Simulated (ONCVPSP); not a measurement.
# Pseudopotential generation for W: ONCV, PBE

Task: generate the file, and judge it by its errors in other configurations, its logarithmic derivatives, its ghosts and its cutoff.

The numbers are computed with ONCVPSP 4.0.1.1 (patched build) (PBE, scalar-relativistic, spin-unpolarised reference atom).

### Step 1. The atom and the settings

The settings as typed:

```
element                 : tungsten (W, Z = 74)
type                    : optimised norm-conserving Vanderbilt (ONCV)
frozen core             : [Kr] 4d10 4f14
valence charge          : 14
reference configuration : 5s2 5p6 5d4 6s2
partial waves           : 5s+6s: rc 1.65 bohr, ncon 4, nbas 8, qcut 6 1/bohr, 3 projectors, debl 2.4 Ha; 5p: rc 1.90 bohr, ncon 3, nbas 8, qcut 6.3 1/bohr, 2 projectors, debl 2.4 Ha; 5d: rc 2.65 bohr, ncon 3, nbas 8, qcut 6.1 1/bohr, 2 projectors, debl 0.5 Ha
local potential         : polynomial inside 1.55 bohr (lpopt 5, dvloc0 0 Ha)
core correction         : not asked for
```

### Step 2. The generation run

W.dat

```
# ATOM AND REFERENCE CONFIGURATION
# atsym  z   nc   nv     iexc    psfile
  W 74.00   10    4        4      upf
#
#   n    l    f
    1    0    2.00
    2    0    2.00
    2    1    6.00
    3    0    2.00
    3    1    6.00
    3    2   10.00
    4    0    2.00
    4    1    6.00
    4    2   10.00
    4    3   14.00
    5    0    2.00
    5    1    6.00
    5    2    4.00
    6    0    2.00
#
# PSEUDOPOTENTIAL AND OPTIMIZATION
# lmax
    2
#
#   l,   rc,      ep,       ncon, nbas, qcut
    0    1.65    0.00    4    8    6.00
    1    1.90    0.00    3    8    6.30
    2    2.65    0.00    3    8    6.10
#
# LOCAL POTENTIAL
# lloc, lpopt,  rc(5),   dvloc0
    4    5    1.55    0.00
#
# VANDERBILT-KLEINMAN-BYLANDER PROJECTORs
# l, nproj, debl
    0    3    2.40
    1    2    2.40
    2    2    0.50
#
# MODEL CORE CHARGE
# icmod, fcfact, rcfact
    0    0.00    0.00
#
# LOG DERIVATIVE ANALYSIS
# epsh1, epsh2, depsh
   -4.00    5.00    0.02
#
# OUTPUT GRID
# rlmax, drl
    6.00    0.01
#
# TEST CONFIGURATIONS
# ncnf
    4
# nvcnf
#   n    l    f
    4
    5    0    2.00
    5    1    6.00
    5    2    4.00
    6    0    1.00
#
    4
    5    0    2.00
    5    1    6.00
    5    2    4.00
    6    0    0.00
#
    4
    5    0    2.00
    5    1    6.00
    5    2    3.00
    6    0    0.00
#
    4
    5    0    2.00
    5    1    6.00
    5    2    4.00
    6    0    1.50
#
```

The run is started by

```
$ oncvpsp.x < W.dat > W.out
```

What the program wrote to W.out (without the consistency checks and plot data):

```text
ONCVPSP  (Optimized Norm-Conservinng Vanderbilt PSeudopotential)
scalar-relativistic version 4.0.1.1, modified

#   n    l    f        energy (Ha)
    1    0    2.00    -2.5540165E+03
    2    0    2.00    -4.4081250E+02
    2    1    6.00    -3.8546869E+02
    3    0    2.00    -1.0152223E+02
    3    1    6.00    -8.5135760E+01
    3    2   10.00    -6.6302367E+01
    4    0    2.00    -2.0944040E+01
    4    1    6.00    -1.5570103E+01
    4    2   10.00    -8.7621447E+00
    4    3   14.00    -1.2203271E+00
    5    0    2.00    -2.9058909E+00
    5    1    6.00    -1.5876493E+00
    5    2    4.00    -1.6464925E-01
    6    0    2.00    -2.0995059E-01

Reference configufation results
  iterations    36
  all-electron total energy (Ha)   -1.61425134D+04

Begin loop to  construct optimized pseudo wave functions
and semi-local pseudopoentials for all angular momenta

   Wellstate for l =  0  n =  7
     eigenvalue =   2.1900
     asymptotic potential =   2.6900
     half-point radius =  2.8690

Calculating optimized projector #   1

 for l=   0

    Fraction of norm inside rc  0.936817
    Optimizing pswf for qcut=   6.01 a_B^-1,  ecut=  18.06 Ha
    Residual kinetic energy error=  2.87D-04 Ha

    Energy error per electron        Cutoff
         Ha          eV             Ha
         0.01000     0.27211       11.90
         0.00100     0.02721       15.99
         0.00010     0.00272       38.45
         0.00001     0.00027       67.45

Calculating optimized projector #   2

 for l=   0

    Fraction of norm inside rc  0.054696
    Optimizing pswf for qcut=   6.01 a_B^-1,  ecut=  18.06 Ha
    Residual kinetic energy error=  1.95D-04 Ha

    Energy error per electron        Cutoff
         Ha          eV             Ha
         0.01000     0.27211        8.93
         0.00100     0.02721       15.13
         0.00010     0.00272       20.70
         0.00001     0.00027       67.99

Calculating optimized projector #   3

 for l=   0

    Fraction of norm inside rc  0.125269
    Optimizing pswf for qcut=   6.01 a_B^-1,  ecut=  18.06 Ha
    Residual kinetic energy error=  1.45D-03 Ha

    Energy error per electron        Cutoff
         Ha          eV             Ha
         0.01000     0.27211       13.89
         0.00100     0.02721       18.96
         0.00010     0.00272       35.22
         0.00001     0.00027       73.55

   Wellstate for l =  1  n =  7
     eigenvalue =   0.8124
     asymptotic potential =   1.3124
     half-point radius =  5.1340

Calculating optimized projector #   1

 for l=   1

    Fraction of norm inside rc  0.920970
    Optimizing pswf for qcut=   6.30 a_B^-1,  ecut=  19.88 Ha
    Residual kinetic energy error=  5.06D-07 Ha

    Energy error per electron        Cutoff
         Ha          eV             Ha
         0.01000     0.27211        9.13
         0.00100     0.02721       11.70
         0.00010     0.00272       13.78
         0.00001     0.00027       15.75

Calculating optimized projector #   2

 for l=   1

    Fraction of norm inside rc  0.072228
    Optimizing pswf for qcut=   6.30 a_B^-1,  ecut=  19.88 Ha
    Residual kinetic energy error=  4.51D-06 Ha

    Energy error per electron        Cutoff
         Ha          eV             Ha
         0.01000     0.27211        7.59
         0.00100     0.02721       10.17
         0.00010     0.00272       12.07
         0.00001     0.00027       17.03

   Wellstate for l =  2  n =  6
     eigenvalue =   0.3354
     asymptotic potential =   0.8354
     half-point radius =  6.0035

Calculating optimized projector #   1

 for l=   2

    Fraction of norm inside rc  0.781492
    Optimizing pswf for qcut=   6.10 a_B^-1,  ecut=  18.59 Ha
    Residual kinetic energy error=  4.77D-08 Ha

    Energy error per electron        Cutoff
         Ha          eV             Ha
         0.01000     0.27211        9.01
         0.00100     0.02721       11.65
         0.00010     0.00272       13.75
         0.00001     0.00027       15.50

Calculating optimized projector #   2

 for l=   2

    Fraction of norm inside rc  0.145894
    Optimizing pswf for qcut=   6.10 a_B^-1,  ecut=  18.59 Ha
    Residual kinetic energy error=  4.97D-08 Ha

    Energy error per electron        Cutoff
         Ha          eV             Ha
         0.01000     0.27211        8.26
         0.00100     0.02721       11.18
         0.00010     0.00272       13.52
         0.00001     0.00027       15.45

Construct Vanderbilt / Kleinmman-Bylander projectors

B matrix Hermiticity error, ll=   0
   1   2    3.6068E-04
   1   3   -9.1022E-04
   2   3    1.5150E-04

  Orthonormal projector coefficients -6.0400E+01  7.8377E+00  1.4822E+00

B matrix Hermiticity error, ll=   1
   1   2   -2.6635E-04

  Orthonormal projector coefficients  3.6142E+00  5.2882E-01

B matrix Hermiticity error, ll=   2
   1   2    3.7443E-05

  Orthonormal projector coefficients  2.3818E+00 -3.5990E-01

Pseudoatom total energy  -68.179946

Diagnostic tests using Vanderbilt-Kleinman-Bylander pseudopotentials
  1 or more projectors used as specified by nproj input data

   l    rcore       rmatch      e in        delta e   norm test  slope test

   0   1.6517728   1.7019242  -2.9058909   0.0000193   1.0001697   1.0001672
   0   1.6517728   1.7019242  -0.2099506   0.0000058   1.0000560   1.0000413
   0   1.6517728   1.7019242   2.1900494   0.0000758   1.0003329   1.0003329

   1   1.9067855   1.9646796  -1.5876493   0.0000075   1.0001543   1.0001602
   1   1.9067855   1.9646796   0.8123507   0.0000794   1.0002471   1.0002471

   2   2.6655618   2.7464940  -0.1646492  -0.0000035   1.0000594   1.0000527
   2   2.6655618   2.7464940   0.3353508   0.0000006   1.0001424   1.0001424

 Testing for bound ghosts
   n   l    E NL Schr. Eq   E Basis Diag.   E Cutoff

       0                      -33.911164    128.55  WARNING - GHOST(-)
   1   0       -2.905872       -2.905871    128.55
   2   0       -0.209945       -0.150649    128.55

   2   1       -1.587642       -1.587647     83.70

   3   2       -0.164653       -0.164338     48.54

 Testing for highly-localized positive-energy ghosts
       l    <radius>/rc     E Basis Diag.   E Cutoff

       0        0.895230       21.983690    128.55  WARNING - GHOST(+)

Test configuration 0

   n   l     f        eae           eps        diff
   1   0  2.0000-2554.01648257
   2   0  2.0000 -440.81249975
   2   1  6.0000 -385.46869021
   3   0  2.0000 -101.52222840
   3   1  6.0000  -85.13576036
   3   2 10.0000  -66.30236720
   4   0  2.0000  -20.94403960
   4   1  6.0000  -15.57010256
   4   2 10.0000   -8.76214472
   4   3 14.0000   -1.22032709
   5   0  2.0000   -2.90589091   -2.90587157    1.93D-05
   5   1  6.0000   -1.58764932   -1.58764181    7.51D-06
   5   2  4.0000   -0.16464925   -0.16465276   -3.52D-06
   6   0  2.0000   -0.20995059   -0.20994483    5.76D-06

    Total energies and differences
      AE_ref= -1.61425134D+04  AE_tst= -1.61425134D+04  dif=  0.00D+00
      PS_ref= -6.81799462D+01  PS_tst= -6.81799462D+01  dif= -4.26D-14
      PSP excitation error=  4.26D-14

Test configuration 1

   n   l     f        eae           eps        diff
   1   0  2.0000-2554.29339267
   2   0  2.0000 -441.08744223
   2   1  6.0000 -385.74369191
   3   0  2.0000 -101.79738334
   3   1  6.0000  -85.41091876
   3   2 10.0000  -66.57739252
   4   0  2.0000  -21.21929772
   4   1  6.0000  -15.84531711
   4   2 10.0000   -9.03722917
   4   3 14.0000   -1.49534176
   5   0  2.0000   -3.18114191   -3.18244940   -1.31D-03
   5   1  6.0000   -1.86379527   -1.86444757   -6.52D-04
   5   2  4.0000   -0.43098130   -0.43107597   -9.47D-05
   6   0  1.0000   -0.44766545   -0.44756074    1.05D-04

    Total energies and differences
      AE_ref= -1.61425134D+04  AE_tst= -1.61421869D+04  dif=  3.26D-01
      PS_ref= -6.81799462D+01  PS_tst= -6.78534149D+01  dif=  3.27D-01
      PSP excitation error= -6.93D-05

Test configuration 2

   n   l     f        eae           eps        diff
   1   0  2.0000-2554.61257383
   2   0  2.0000 -441.40399517
   2   1  6.0000 -386.06033646
   3   0  2.0000 -102.11383988
   3   1  6.0000  -85.72738216
   3   2 10.0000  -66.89373317
   4   0  2.0000  -21.53583630
   4   1  6.0000  -16.16181158
   4   2 10.0000   -9.35356450
   4   3 14.0000   -1.81143461
   5   0  2.0000   -3.49679521   -3.50013586   -3.34D-03
   5   1  6.0000   -2.17922323   -2.18099028   -1.77D-03
   5   2  4.0000   -0.73062511   -0.73077106   -1.46D-04

    Total energies and differences
      AE_ref= -1.61425134D+04  AE_tst= -1.61416107D+04  dif=  9.03D-01
      PS_ref= -6.81799462D+01  PS_tst= -6.72771966D+01  dif=  9.03D-01
      PSP excitation error= -6.34D-05

Test configuration 3

   n   l     f        eae           eps        diff
   1   0  2.0000-2555.09139038
   2   0  2.0000 -441.88462466
   2   1  6.0000 -386.54100199
   3   0  2.0000 -102.59157382
   3   1  6.0000  -86.20512918
   3   2 10.0000  -67.37199265
   4   0  2.0000  -22.01305344
   4   1  6.0000  -16.63916079
   4   2 10.0000   -9.83111873
   4   3 14.0000   -2.28795387
   5   0  2.0000   -3.96754052   -3.97114418   -3.60D-03
   5   1  6.0000   -2.63955155   -2.64190811   -2.36D-03
   5   2  3.0000   -1.14320517   -1.14234248    8.63D-04

    Total energies and differences
      AE_ref= -1.61425134D+04  AE_tst= -1.61406779D+04  dif=  1.84D+00
      PS_ref= -6.81799462D+01  PS_tst= -6.63445367D+01  dif=  1.84D+00
      PSP excitation error=  5.54D-05

Test configuration 4

   n   l     f        eae           eps        diff
   1   0  2.0000-2554.14912929
   2   0  2.0000 -440.94424339
   2   1  6.0000 -385.60045965
   3   0  2.0000 -101.65411103
   3   1  6.0000  -85.26764435
   3   2 10.0000  -66.43418411
   4   0  2.0000  -21.07597664
   4   1  6.0000  -15.70201826
   4   2 10.0000   -8.89399939
   4   3 14.0000   -1.35216610
   5   0  2.0000   -3.03791994   -3.03848138   -5.61D-04
   5   1  6.0000   -1.72023476   -1.72050533   -2.71D-04
   5   2  4.0000   -0.29311719   -0.29316733   -5.01D-05
   6   0  1.5000   -0.32547335   -0.32542611    4.72D-05

    Total energies and differences
      AE_ref= -1.61425134D+04  AE_tst= -1.61423799D+04  dif=  1.33D-01
      PS_ref= -6.81799462D+01  PS_tst= -6.80464098D+01  dif=  1.34D-01
      PSP excitation error= -3.85D-05
```

It took 7 s on 1 thread of Neoverse-N1, shared host.

All-electron and pseudo partial waves u(r) = r·R(r), from the program's wave files:

```csv
r (bohr),5p AE,5p PS
0.132,0.3455,0.0392
0.265,-0.2165,0.1507
0.398,-0.5301,0.3146
0.530,-0.1635,0.5014
0.663,0.3525,0.6837
0.795,0.7426,0.8327
0.928,0.9628,0.9331
1.060,1.0394,0.9761
1.193,1.0199,0.9648
1.325,0.9445,0.9098
1.458,0.8412,0.8245
1.590,0.7304,0.7245
1.723,0.6215,0.6203
1.855,0.5223,0.5222
1.988,0.4337,0.4337
2.120,0.3579,0.3578
2.252,0.2935,0.2935
2.385,0.2392,0.2391
2.518,0.1941,0.1941
2.650,0.1573,0.1573
2.782,0.1271,0.1271
2.915,0.1023,0.1023
3.048,0.0822,0.0822
3.180,0.0660,0.0660
3.312,0.0530,0.0530
3.445,0.0423,0.0423
```

### Step 3. Transferability, from the output's test configurations

The tests as a table, with energies relative to 5s2 5p6 5d4 6s2.

```tsv
valence configuration	charge	ΔE all-electron (eV)	error AE − PS (meV)
5s2 5p6 5d4 6s1	+1	8.883	-1.9
5s2 5p6 5d4 6s0	+2	24.563	-1.7
5s2 5p6 5d3 6s0	+3	49.946	+1.5
5s2 5p6 5d4 6s1.5	+0.5	3.633	-1.0
```

### Step 4. Does it scatter like the atom?

Taken from the files of the generation run. The phase is arctan(r·R′/R) of the radial function R, unwrapped, with energies in Ha. A pole is an energy at which the radial function vanishes at the test radius. The pseudo phase is shifted by a multiple of π to meet the all-electron one at the reference energy. Levels narrower than the energy grid can be missing from the poles. The last column is the largest difference on the grid between −0.5 and +0.5 Ha.

| channel | radius (bohr) | reference (Ha) | poles AE | poles PS | window around the reference with phases within 0.05 rad (Ha) | largest difference near zero (rad) |
| --- | --- | --- | --- | --- | --- | --- |
| s | 1.67 | -0.21 | -2.38 | -2.38 | the whole range | 0.000 |
| p | 1.93 | -1.59 | -1.18 | -1.18 | the whole range | 0.000 |
| d | 2.70 | -0.16 | 0.11, 3.12 | 0.11, 3.19 | below 4.4 | 0.000 |

Phases (rad) along the scan:

```csv
E (Ha),p AE,p PS,d AE,d PS
-3.98,1.286,1.286,1.418,1.418
-3.50,1.240,1.240,1.406,1.406
-3.02,1.160,1.160,1.390,1.390
-2.54,0.967,0.967,1.370,1.370
-2.06,0.047,0.046,1.341,1.341
-1.58,-1.315,-1.315,1.294,1.294
-1.10,-1.598,-1.598,1.203,1.203
-0.62,-1.726,-1.726,0.881,0.881
-0.14,-1.833,-1.833,-1.234,-1.234
0.34,-1.969,-1.969,-1.727,-1.727
0.82,-2.209,-2.209,-2.118,-2.117
1.30,-2.767,-2.767,-3.685,-3.677
1.78,-3.677,-3.679,-4.410,-4.405
2.26,-4.178,-4.181,-4.582,-4.577
2.74,-4.390,-4.393,-4.665,-4.659
3.22,-4.500,-4.504,-4.724,-4.715
3.70,-4.568,-4.573,-4.780,-4.766
4.18,-4.616,-4.622,-4.858,-4.826
4.66,-4.652,-4.660,-5.031,-4.928
```

### Step 5. Convergence and ghost test

Read off the output, the cutoffs (Ha) at which the residual kinetic energy of the hardest occupied pseudo-wave falls to 1 and 0.1 mHa per electron: 16 Ha and 38 Ha.

The program's own ghost test: GHOST(-) flagged for s at -922.8 eV; GHOST(+) flagged for s at 598.2 eV.

Cutoff (Ha) at which the first wave of each channel reaches a given error (Ha per electron):

```csv
error,s,p,d
1.0e-02,11.9,9.1,9.0
3.2e-03,14.0,10.5,10.4
1.0e-03,16.0,11.7,11.7
3.2e-04,17.9,12.8,12.8
1.0e-04,38.4,13.8,13.7
3.2e-05,60.7,14.8,14.7
1.0e-05,67.4,15.8,15.5
```

### Step 6. Summary of results

| quantity | value |
| --- | --- |
| cutoffs for 1 and 0.1 mHa per electron, occupied waves | 16 Ha and 38 Ha |
| bound ghosts | s at -922.77 eV |
| GHOST(+) flags | s at 598 eV |
| largest test error (AE − PS) | -1.9 meV, for 5s2 5p6 5d4 6s1 |
| largest phase difference near zero energy, channels read | 0.000 rad |

What this shows: It has a bound ghost (s), a state that the atom doesn't have, and that rules the file out. By total energies transferability is very good: the largest error is 1.9 meV on 8.9 eV, for 5s2 5p6 5d4 6s1. Atomic tests can pass in spite of a ghost, since they solve only for the levels asked. The potential is soft on the atom at that tolerance: the looser tolerance needs 16 Ha. Near zero energy the phases of the channels with partial waves agree within 0.001 rad. The program also flags highly localised states, GHOST(+) (s). These are tests on the free atom; a crystal test is still owed.
